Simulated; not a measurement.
# Mo3W2: from a guess to a relaxed structure, part 3 of 4

Where does this trial cell of Mo3W2 go when cell and atoms are let free?

DFT PBE, scalar-relativistic, plane waves, PAW. Earlier steps stand in the parts before.

## Step 4: Spin check on a coarse mesh

input.yaml reads:

```yaml
crystal:
  lattice:
    - [1.4961936585, 0.8638278115, 10.5149448519]
    - [-1.4961936585, 0.8638278115, 10.5149448519]
    - [0.0, -1.727655623, 10.5149448519]
  atoms:
    - { symbol: Mo, position: [0.1005714162, 0.1005714162, 0.1005714162], spin: 1.0 }
    - { symbol: Mo, position: [0.8994285838, 0.8994285838, 0.8994285838], spin: 1.0 }
    - { symbol: Mo, position: [0.5, 0.5, 0.5], spin: 1.0 }
    - { symbol: W, position: [0.7003957524, 0.7003957524, 0.7003957524] }
    - { symbol: W, position: [0.2996042476, 0.2996042476, 0.2996042476] }
basis:
  ecutwfc: 420
kpoints:
  mp_grid: { grid: [6, 6, 6] }
hamiltonian:
  xc: pbe
scf:
  occupations: { method: gaussian, width: 0.1 }
  lower_state_search: "off"
output:
  forces: true
  stress: true
  eigenvalues: true
  populations: true
magnetization:
  spin_polarized: true
```

Command:

```bash
dft run input.yaml --threads 1 --pin off --max-ram 2560MiB --backend cpu --events-out ev --progress --plain --runs-dir out
```

What it wrote, shortened:

```text
[...]
SCF converged after 15 iterations
Magnetization: 0.0000 μB (35.0000 up, 35.0000 down)
Absolute magnetization: 0.0000 μB (∫|ρ↑−ρ↓|, with the PAW one-centre terms)
Spin contamination: 0.0000 ħ² per cell (⟨S²⟩ above its minimum at these occupations)
[...]
        0.000000      -0.034568       0.000000
        0.000000       0.000000      -0.354590
  P = ⅓ Tr σ = -0.1412 GPa (-1.412 kbar)
--- Band table (eV; the first three rows and the last of 64) ---
[...]
--- Löwdin populations: 5 sites ---
  site symbol       q [e]    m [muB]
     0     Mo     14.0056     0.0000
     1     Mo     14.0056     0.0000
     2     Mo     13.9623    -0.0000
     3      W     13.7929     0.0000
     4      W     13.7929     0.0000
  spilling = 0.006295 (of n_electrons = 70.000000)
```

Run time: 11 s. Hardware: 1 thread of Intel Xeon 6975P-C (Granite Rapids), shared host; peak memory 0.49 GiB.

Site by site:

```tsv
atom	Löwdin electrons
Mo1	14.01
Mo2	14.01
Mo3	13.96
W4	13.79
W5	13.79
```

The Löwdin counts miss 0.44 of the 70 electrons, which the atomic orbitals do not span, so they are no charges.

The same cell is solved with trial moments on Mo. The largest site moment that stays is 0.00 μB and the cell's total 0.00 μB. The workflow keeps spin only above 0.25 μB on a site, so the next run goes without spin.

(Part 3 of 4 ends here.)
